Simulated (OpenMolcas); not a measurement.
**A workflow on C2H7BO (SMILES CCBO)**

We compute the energy (HF/ANO-R0), then the energy (CASSCF(2,2)/ANO-R1), then an energy scan (CASPT2(2,2)/ANO-R1), then an energy scan (SC-NEVPT2(2,2)/ANO-R1), then an energy scan (MC-PDFT[tPBE](2,2)/ANO-R1) of C2H7BO. 

The calculation is run with OpenMolcas 26.06.

## 1. The system as given

C2H7BO has 11 atoms, charge 0, and is taken as a singlet. As SMILES, `CCBO`. The coordinates come from a PBE0-D4/def2-TZVP relaxation. This is one conformer, not always the lowest.

Bond lengths: C1–C2 1.528 Å, C2–B3 1.569 Å, B3–O4 1.355 Å, C1–H5 1.093 Å, C1–H6 1.092 Å, C1–H7 1.093 Å, C2–H8 1.098 Å, C2–H9 1.101 Å, B3–H10 1.202 Å, O4–H11 0.962 Å. Some angles: C1–C2–B3 114.3°, C2–B3–O4 123.5°, C1–C2–H8 110.4°, C1–C2–H9 108.7°, B3–C2–H8 111.8°, B3–C2–H9 105.8°, C2–C1–H5 111.4°, C2–C1–H6 111.9°, C2–C1–H7 111.0°, C2–B3–H10 121.4°.

## 2. A single-point energy at HF/ANO-R0 (sfX2C) (run 1)

Input file input.xyz:

```xyz
11

C     -0.556200     1.314000     0.194100
C     -0.148100    -0.126400     0.498700
B      0.844200    -0.749700    -0.545000
O      0.775200    -2.034600    -0.968200
H     -1.123600     1.378600    -0.737900
H     -1.178100     1.737200     0.986300
H      0.322300     1.954000     0.082400
H     -1.037300    -0.754700     0.640300
H      0.380300    -0.147700     1.464300
H      1.748300    -0.108300    -1.010000
H      0.038500    -2.519500    -0.584400
```

Input file step1.input:

```
&GATEWAY
 COORD = input.xyz
 BASIS = ANO-R0
 GROUP = NoSym

&SEWARD

&SCF
 PRORBITALS = 0

&LOCALISATION
 OCCUPIED
 FREEZE
 PIPEK-MEZEY

&LOCALISATION
 FILEORB = $Project.LocOrb
 VIRTUAL
 PIPEK-MEZEY
```

Run with:

```console
$ export MOLCAS_MEM=1860
$ pymolcas step1.input > step1.log
```

The log of the run:

```text
--- Start Module: gateway ---
[...]
--- Stop Module: gateway /rc=_RC_ALL_IS_WELL_ ---
[...]
      Basis functions           27
[...]
       Convergence after  12 Iterations
[...]
::    Total SCF energy                               -178.7698842661
[...]
      Total spin, S                                     0.0000000000
[...]
      Total electronic charge=   32.000000
      Total            charge=   -0.000000
[...]
      Dipole Moment (debye):
      Origin of the operator (angstrom)=    0.2133   -0.4305   -0.2123
                   X= -1.6354E+00               Y= -1.4381E+00               Z=  8.5731E-01           Total=  2.3405E+00
      Quadrupole Moment (debye*angstrom):
[...]
--- Start Module: localisation ---
[...]
--- Stop Module: localisation /rc=_RC_ALL_IS_WELL_ ---
--- Start Module: localisation ---
[...]
--- Stop Module: localisation /rc=_RC_ALL_IS_WELL_ ---
[...]
```

Run time: 1.9 s. Hardware: 1 thread of Intel Xeon 6975P-C (Granite Rapids), shared host; peak memory 0.38 GiB.

## 3. The energy at CASSCF(2,2)/ANO-R1 (sfX2C, RICD fitting) (run 2)

input.xyz is that of step 2.

Input file step2.input:

```
>>> EXPORT MOLCAS_PRINT=2

&GATEWAY
 Coord
 input.xyz
 Basis
 ANO-R0
 Group
 NoSym

&SEWARD

&RASSCF
 FileOrb
 $CurrDir/step1.LocOrb
 Alter
 2
 1 9 16
 1 17 26
 Spin
 1
 Nactel
 2 0 0
 Inactive
 15
 Ras2
 2
 OrbListing
 Nothing
>>> COPY $Project.RunFile RUNFIL1
>>> COPY $Project.RasOrb INPORB

&GATEWAY
 Coord
 input.xyz
 Basis
 ANO-R1
 Group
 NoSym
 RICD

&SEWARD
>>> COPY $Project.RunFile RUNFIL2

&EXPBAS

&RASSCF
 FileOrb
 $Project.ExpOrb
 Spin
 1
 Nactel
 2 0 0
 Inactive
 15
 Ras2
 2
 OrbListing
 Nothing
```

Run with:

```console
$ export MOLCAS_MEM=1860
$ pymolcas step2.input > step2.log
```

The log of the run:

```text
--- Start Module: gateway ---
[...]
--- Stop Module: gateway /rc=_RC_ALL_IS_WELL_ ---
[...]
      Basis functions           27
[...]
      Number of active orbitals                  2
[...]
      Spin quantum number                      0.0
[...]
      Active orbitals                            2
[...]
      Number of CSFs                             3
[...]
      Number of root(s) required                 1
[...]
      Convergence after 13 iterations
[...]
      printout of CI-coefficients larger than  0.05 for root  1
      energy=    -178.780080
      conf/sym  11     Coeff  Weight
             1  20   0.99678 0.99356
             3  02  -0.08025 0.00644
      Natural orbitals and occupation numbers for root  1
      sym 1:   1.987121   0.012879
      ************************************************************************************************************************
      *                                                    Final results                                                     *
[...]
::    RASSCF root number  1 Total energy:   -178.78008044
[...]
      Basis functions           91
[...]
--- Start Module: expbas ---
[...]
--- Stop Module: expbas /rc=_RC_ALL_IS_WELL_ ---
--- Start Module: rasscf ---
[...]
      Convergence after 13 iterations
[...]
      Natural orbitals and occupation numbers for root  1
      sym 1:   1.987371   0.012629
      ************************************************************************************************************************
      *                                                    Final results                                                     *
[...]
::    RASSCF root number  1 Total energy:   -179.56698892
[...]
      Total electronic charge=   32.000000
      Total            charge=   -0.000000
[...]
      Dipole Moment (debye):
      Origin of the operator (angstrom)=    0.2133   -0.4305   -0.2123
                   X= -1.4844E+00               Y= -1.3906E-01               Z=  1.1606E+00           Total=  1.8894E+00
      Quadrupole Moment (debye*angstrom):
[...]
--- Stop Module: rasscf /rc=_RC_ALL_IS_WELL_ ---
[...]
```

Run time: 6.3 s. Hardware: 1 thread of Intel Xeon 6975P-C (Granite Rapids), shared host; peak memory 0.38 GiB.

## 4. The energy along one coordinate at CASPT2(2,2)/ANO-R1 (sfX2C, RICD fitting, ipea shift 0.25 Eh, pt2 variant SS) (run 3)

Input file step3.inp:

```
>>> EXPORT MOLCAS_PRINT=2
>>> COPY $CurrDir/step2.RasOrb $Project.RasOrb
>>> ForEach K in (1, 2, 3, 4, 5, 6, 7, 8, 9)
&GATEWAY
Coord = $CurrDir/point$K.xyz
Basis = ANO-R1
Group = NoSym
RICD
&SEWARD
&RASSCF
FileOrb = $Project.RasOrb
Spin = 1
Nactel = 2 0 0
Inactive = 15
Ras2 = 2
OrbListing = Nothing
&CASPT2
Imaginary = 0.2
Frozen = 4
>>> EndDo
```

Run with:

```console
$ export MOLCAS_MEM=1860
$ pymolcas step3.inp > step3.log
```

The log of the run:

```text
[...]
      Basis functions           91
[...]
      Number of active orbitals                  2
[...]
      Spin quantum number                      0.0
[...]
      Active orbitals                            2
[...]
      Number of CSFs                             3
[...]
      Number of root(s) required                 1
[...]
      Convergence after 10 iterations
[...]
      printout of CI-coefficients larger than  0.05 for root  1
      energy=    -179.545634
      conf/sym  11     Coeff  Weight
             1  20   0.99808 0.99617
             3  02  -0.06190 0.00383
      Natural orbitals and occupation numbers for root  1
      sym 1:   1.992337   0.007663
      ************************************************************************************************************************
      *                                                    Final results                                                     *
[...]
::    RASSCF root number  1 Total energy:   -179.54563362
[...]
      E2 (Variational):          -0.5690205113
[...]
::    CASPT2 Root  1     Total energy:   -180.11465414
[...]
      Convergence after 10 iterations
[...]
      Natural orbitals and occupation numbers for root  1
      sym 1:   1.987379   0.012621
      ************************************************************************************************************************
      *                                                    Final results                                                     *
[...]
      Convergence after 10 iterations
[...]
      Natural orbitals and occupation numbers for root  1
      sym 1:   1.802193   0.197807
      ************************************************************************************************************************
      *                                                    Final results                                                     *
[...]
      Convergence after  9 iterations
[...]
      Natural orbitals and occupation numbers for root  1
      sym 1:   1.590448   0.409552
      ************************************************************************************************************************
      *                                                    Final results                                                     *
[...]
      Convergence after  9 iterations
[...]
      Natural orbitals and occupation numbers for root  1
      sym 1:   1.307352   0.692648
      ************************************************************************************************************************
      *                                                    Final results                                                     *
[...]
::    RASSCF root number  1 Total energy:   -179.41743870
[...]
::    CASPT2 Root  1     Total energy:   -179.96222274
[...]
      Convergence after  8 iterations
[...]
      Natural orbitals and occupation numbers for root  1
      sym 1:   1.091948   0.908052
      ************************************************************************************************************************
      *                                                    Final results                                                     *
[...]
::    RASSCF root number  1 Total energy:   -179.41402499
[...]
      Dipole Moment (debye):
      Origin of the operator (angstrom)=   -0.7794    0.1931    0.8319
                   X= -1.4169E+00               Y= -2.3409E-01               Z=  9.7202E-01           Total=  1.7341E+00
      Quadrupole Moment (debye*angstrom):
[...]
      E2 (Variational):          -0.5429559357
      Total energy:            -179.9569809308
[...]
      Reference weight:           0.84979
[...]
::    CASPT2 Root  1     Total energy:   -179.95698093
[...]
```

It took 41 s on 1 thread of Intel Xeon 6975P-C (Granite Rapids), shared host; peak memory 0.085 GiB.

The scan, from its lowest point:

| B3–C2 (Å) | energy (kJ/mol) |
| --- | --- |
| 1.412 | 47.1 |
| 1.569 | 0.0 |
| 1.726 | 17.2 |
| 1.962 | 90.6 |
| 2.275 | 203.4 |
| 2.668 | 318.4 |
| 3.138 | 402.0 |
| 3.766 | 447.3 |
| 4.708 | 461.1 |

## 5. An energy scan at SC-NEVPT2(2,2)/ANO-R1 (sfX2C, RICD fitting, pt2 variant SC-NEVPT2) (run 4)

Input file step4.input:

```
* C2H7BO NEVPT2
>>> COPY $CurrDir/step2.RasOrb $Project.RasOrb
>>> ForEach K in (1, 2, 3, 4, 5, 6, 7, 8, 9)
&GATEWAY
Coord
$CurrDir/point$K.xyz
Basis
ANO-R1
Group
NoSym
RICD
&SEWARD
&RASSCF
FileOrb
$Project.RasOrb
Spin
1
Nactel
2 0 0
Inactive
15
Ras2
2
OrbListing
Nothing
&CASPT2
SC-NEVPT2
Frozen
4
>>> EndDo
```

Run with:

```console
$ export MOLCAS_MEM=1860
$ pymolcas step4.input > step4.log
```

The log of the run:

```text
--- Start Module: gateway ---
[...]
--- Stop Module: gateway /rc=_RC_ALL_IS_WELL_ ---
[...]
      Basis functions           91
[...]
      Number of active orbitals                  2
[...]
      Spin quantum number                      0.0
[...]
      Active orbitals                            2
[...]
      Number of CSFs                             3
[...]
      Number of root(s) required                 1
[...]
      Convergence after 10 iterations
[...]
      printout of CI-coefficients larger than  0.05 for root  1
      energy=    -179.545634
      conf/sym  11     Coeff  Weight
             1  20   0.99808 0.99617
             3  02  -0.06190 0.00383
      Natural orbitals and occupation numbers for root  1
      sym 1:   1.992337   0.007663
      ************************************************************************************************************************
      *                                                    Final results                                                     *
[...]
::    RASSCF root number  1 Total energy:   -179.54563362
[...]
      E2 (Variational):          -0.5643949115
[...]
::    SC-NEVPT2 Root  1     Total energy:   -180.10998442
[...]
      Convergence after 10 iterations
[...]
      Natural orbitals and occupation numbers for root  1
      sym 1:   1.987379   0.012621
      ************************************************************************************************************************
      *                                                    Final results                                                     *
[...]
      Convergence after 10 iterations
[...]
      Natural orbitals and occupation numbers for root  1
      sym 1:   1.802193   0.197807
      ************************************************************************************************************************
      *                                                    Final results                                                     *
[...]
      Convergence after  9 iterations
[...]
      Natural orbitals and occupation numbers for root  1
      sym 1:   1.590448   0.409552
      ************************************************************************************************************************
      *                                                    Final results                                                     *
[...]
      Convergence after  9 iterations
[...]
      Natural orbitals and occupation numbers for root  1
      sym 1:   1.307352   0.692648
      ************************************************************************************************************************
      *                                                    Final results                                                     *
[...]
::    RASSCF root number  1 Total energy:   -179.41743870
[...]
::    SC-NEVPT2 Root  1     Total energy:   -179.95810147
[...]
--- Start Module: rasscf ---
[...]
      Convergence after  8 iterations
[...]
      Natural orbitals and occupation numbers for root  1
      sym 1:   1.091948   0.908052
      ************************************************************************************************************************
      *                                                    Final results                                                     *
[...]
::    RASSCF root number  1 Total energy:   -179.41402499
[...]
      Total electronic charge=   32.000000
      Total            charge=   -0.000000
[...]
--- Stop Module: rasscf /rc=_RC_ALL_IS_WELL_ ---
[...]
      E2 (Variational):          -0.5390458155
      Total energy:            -179.9530708106
[...]
      Reference weight:           0.85042
[...]
::    SC-NEVPT2 Root  1     Total energy:   -179.95307081
[...]
```

Run time: 39 s. Hardware: 1 thread of Intel Xeon 6975P-C (Granite Rapids), shared host; peak memory 0.085 GiB.

The scan, from its lowest point:

```csv
B3–C2 (Å),energy (kJ/mol)
1.412,49.1
1.569,0.0
1.726,15.4
1.962,86.8
2.275,199.0
2.668,316.3
3.138,402.5
3.766,447.9
4.708,461.1
```

## 6. An energy scan at MC-PDFT[tPBE](2,2)/ANO-R1 (sfX2C, RICD fitting) (run 5)

Input file step5.input:

```
* C2H7BO MC-PDFT
>>> EXPORT MOLCAS_PRINT=2
>>> COPY $CurrDir/step2.RasOrb $Project.RasOrb
>>> ForEach K in (1, 2, 3, 4, 5, 6, 7, 8, 9)

&GATEWAY
  Coord
  $CurrDir/point$K.xyz
  Basis
  ANO-R1
  Group
  NoSym
  RICD

&SEWARD

&RASSCF
  FileOrb
  $Project.RasOrb
  Spin
  1
  Nactel
  2 0 0
  Inactive
  15
  Ras2
  2
  OrbListing
  Nothing

&MCPDFT
  KSDFT
  T:PBE
>>> EndDo
```

Run with:

```console
$ export MOLCAS_MEM=1860
$ pymolcas step5.input > step5.log
```

The log of the run:

```text
--- Start Module: gateway ---
[...]
--- Stop Module: gateway /rc=_RC_ALL_IS_WELL_ ---
[...]
      Basis functions           91
[...]
      Number of active orbitals                  2
[...]
      Spin quantum number                      0.0
[...]
      Active orbitals                            2
[...]
      Number of CSFs                             3
[...]
      Number of root(s) required                 1
[...]
      Convergence after 10 iterations
[...]
      printout of CI-coefficients larger than  0.05 for root  1
      energy=    -179.545634
      conf/sym  11     Coeff  Weight
             1  20   0.99808 0.99617
             3  02  -0.06190 0.00383
      Natural orbitals and occupation numbers for root  1
      sym 1:   1.992337   0.007663
      ************************************************************************************************************************
      *                                                    Final results                                                     *
[...]
::    RASSCF root number  1 Total energy:   -179.54563362
[...]
::    MCPDFT root number  1 Total energy:   -180.39796770
[...]
      Convergence after 10 iterations
[...]
      Natural orbitals and occupation numbers for root  1
      sym 1:   1.987379   0.012621
      ************************************************************************************************************************
      *                                                    Final results                                                     *
[...]
      Convergence after 10 iterations
[...]
      Natural orbitals and occupation numbers for root  1
      sym 1:   1.802193   0.197807
      ************************************************************************************************************************
      *                                                    Final results                                                     *
[...]
      Convergence after  9 iterations
[...]
      Natural orbitals and occupation numbers for root  1
      sym 1:   1.590448   0.409552
      ************************************************************************************************************************
      *                                                    Final results                                                     *
[...]
      Convergence after  9 iterations
[...]
      Natural orbitals and occupation numbers for root  1
      sym 1:   1.307352   0.692648
      ************************************************************************************************************************
      *                                                    Final results                                                     *
[...]
::    RASSCF root number  1 Total energy:   -179.41743870
[...]
::    MCPDFT root number  1 Total energy:   -180.23456301
[...]
      Convergence after  8 iterations
[...]
      Natural orbitals and occupation numbers for root  1
      sym 1:   1.091948   0.908052
      ************************************************************************************************************************
      *                                                    Final results                                                     *
[...]
::    RASSCF root number  1 Total energy:   -179.41402499
[...]
      Total electronic charge=   32.000000
      Total            charge=   -0.000000
[...]
      Dipole Moment (debye):
      Origin of the operator (angstrom)=   -0.7794    0.1931    0.8319
                   X= -1.4169E+00               Y= -2.3409E-01               Z=  9.7202E-01           Total=  1.7341E+00
      Quadrupole Moment (debye*angstrom):
[...]
::    MCPDFT root number  1 Total energy:   -180.22942889
[...]
```

Wall time 47 s (1 thread of Intel Xeon 6975P-C (Granite Rapids), shared host); peak memory 0.085 GiB.

The scan, from its lowest point:

```
B3–C2 (Å)  energy (kJ/mol)
    1.412             42.7
    1.569              0.0
    1.726             18.7
    1.962             92.1
    2.275            205.5
    2.668            326.3
    3.138            420.0
    3.766            471.7
    4.708            485.2
```

## 7. Results

| quantity | value |
| --- | --- |
| run 1, HF/ANO-R0: total energy | -178.76988 Eh |
| run 1, HF/ANO-R0: dipole moment | 2.34 D |
| run 1, HF/ANO-R0: HOMO energy | -12.20 eV |
| run 1, HF/ANO-R0: LUMO energy | 3.61 eV |
| run 1, HF/ANO-R0: HOMO–LUMO gap | 15.82 eV |
| run 2, CASSCF(2,2)/ANO-R1: total energy | -179.56699 Eh |
| run 2, CASSCF(2,2)/ANO-R1: dipole moment (CASSCF density) | 1.89 D |
| run 3, CASPT2(2,2)/ANO-R1: lowest energy of the scan | -180.13260 Eh |
| run 4, SC-NEVPT2(2,2)/ANO-R1: lowest energy of the scan | -180.12869 Eh |
| run 5, MC-PDFT[tPBE](2,2)/ANO-R1: lowest energy of the scan | -180.41423 Eh |

In words: Mulliken charges (run 1, HF/ANO-R0) run from -0.80 on C1 to +0.40 on H11; they depend strongly on the basis.
